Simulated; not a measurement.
This session for a ladder of basis sets of BrHSi, SMILES [SiH]Br with the program through its Python package holds a mistake.

Run as a notebook:

In [1]:
```python
import warnings

import dft as az

config = {
    "xc": "b3lyp",
}

GEOMETRY = """
Si   -0.50410    0.39190   -0.24180
Br    1.38110    0.52310    0.81540
H    -0.88790   -0.97990   -0.58690
"""
```

In [2]:
```python
warnings.simplefilter("ignore", az.DeckWarning)
```

In [3]:
```python
brhsi = az.Crystal.molecule()
for line in GEOMETRY.strip().splitlines():
    symbol, *xyz = line.split()
    brhsi = brhsi.atom(symbol, [float(v) for v in xyz])
```

In [4]:
```python
setup = brhsi.functional(config["xc"])
```
```text
Traceback (most recent call last):
  File "<cell 4>", line 1, in <module>
    setup = brhsi.functional(config["xc"])
            ^^^^^^^^^^^^^^^^
AttributeError: 'Crystal' object has no attribute 'functional'
```

What is wrong, and how is it mended?

The fault: settings are called on the crystal, without .calculation(). Mended:

```diff
--- before
+++ after
@@
 # %%
-setup = brhsi.functional(config["xc"])
+setup = brhsi.calculation().functional(config["xc"])
```

Notebook, run cell by cell (the value of a cell's last expression is shown):

(earlier cells as before)

**Cell 4**
```python
setup = brhsi.calculation().functional(config["xc"])
```

**Cell 5**
```python
energies = {}
for basis in ["def2-SVP", "def2-SVPD", "def2-TZVP", "def2-TZVPP"]:
    summary = setup.basis(gaussian=basis).run(threads=1, pin="off").report
    size = summary["n_frozen"] + summary["n_occupied"][0] + summary["n_virtual"][0]
    energies[basis] = (summary["reference_energy_ev"] / 27.211386246, summary["free_energy_ev"] / 27.211386246)
    print(f"{basis:14s} {size:4d} orbitals  reference {energies[basis][0]:14.6f} Ha  total {energies[basis][1]:14.6f} Ha")

last = energies["def2-TZVPP"][1]
for basis, (_, total) in energies.items():
    print(f"{basis:14s} lies {27.211386 * (total - last):9.4f} eV above def2-TZVPP")
```
Output:
```text
def2-SVP         55 orbitals  reference   -2863.864769 Ha  total   -2863.864769 Ha
def2-SVPD        73 orbitals  reference   -2863.870491 Ha  total   -2863.870491 Ha
def2-TZVP        91 orbitals  reference   -2864.281938 Ha  total   -2864.281938 Ha
def2-TZVPP      104 orbitals  reference   -2864.282295 Ha  total   -2864.282295 Ha
def2-SVP       lies   11.3615 eV above def2-TZVPP
def2-SVPD      lies   11.2058 eV above def2-TZVPP
def2-TZVP      lies    0.0097 eV above def2-TZVPP
def2-TZVPP     lies    0.0000 eV above def2-TZVPP
```

Reading the output:
- The drop along the ladder measures the basis error, and is no property of the molecule.
- The geometry is a force-field or estimated start, not a minimum of this method, and the last set is no limit. Much of the fall in a total is atomic energy, which cancels in bond and reaction energies.
- b3lyp holds the VWN-RPA fit, as in Gaussian; the form of ORCA and Turbomole is b3lyp5.
- The whole script took 5.5 s on 1 thread of Intel(R) Xeon(R) Platinum 8488C (Sapphire Rapids) (shared host), peak memory 0.24 GiB.
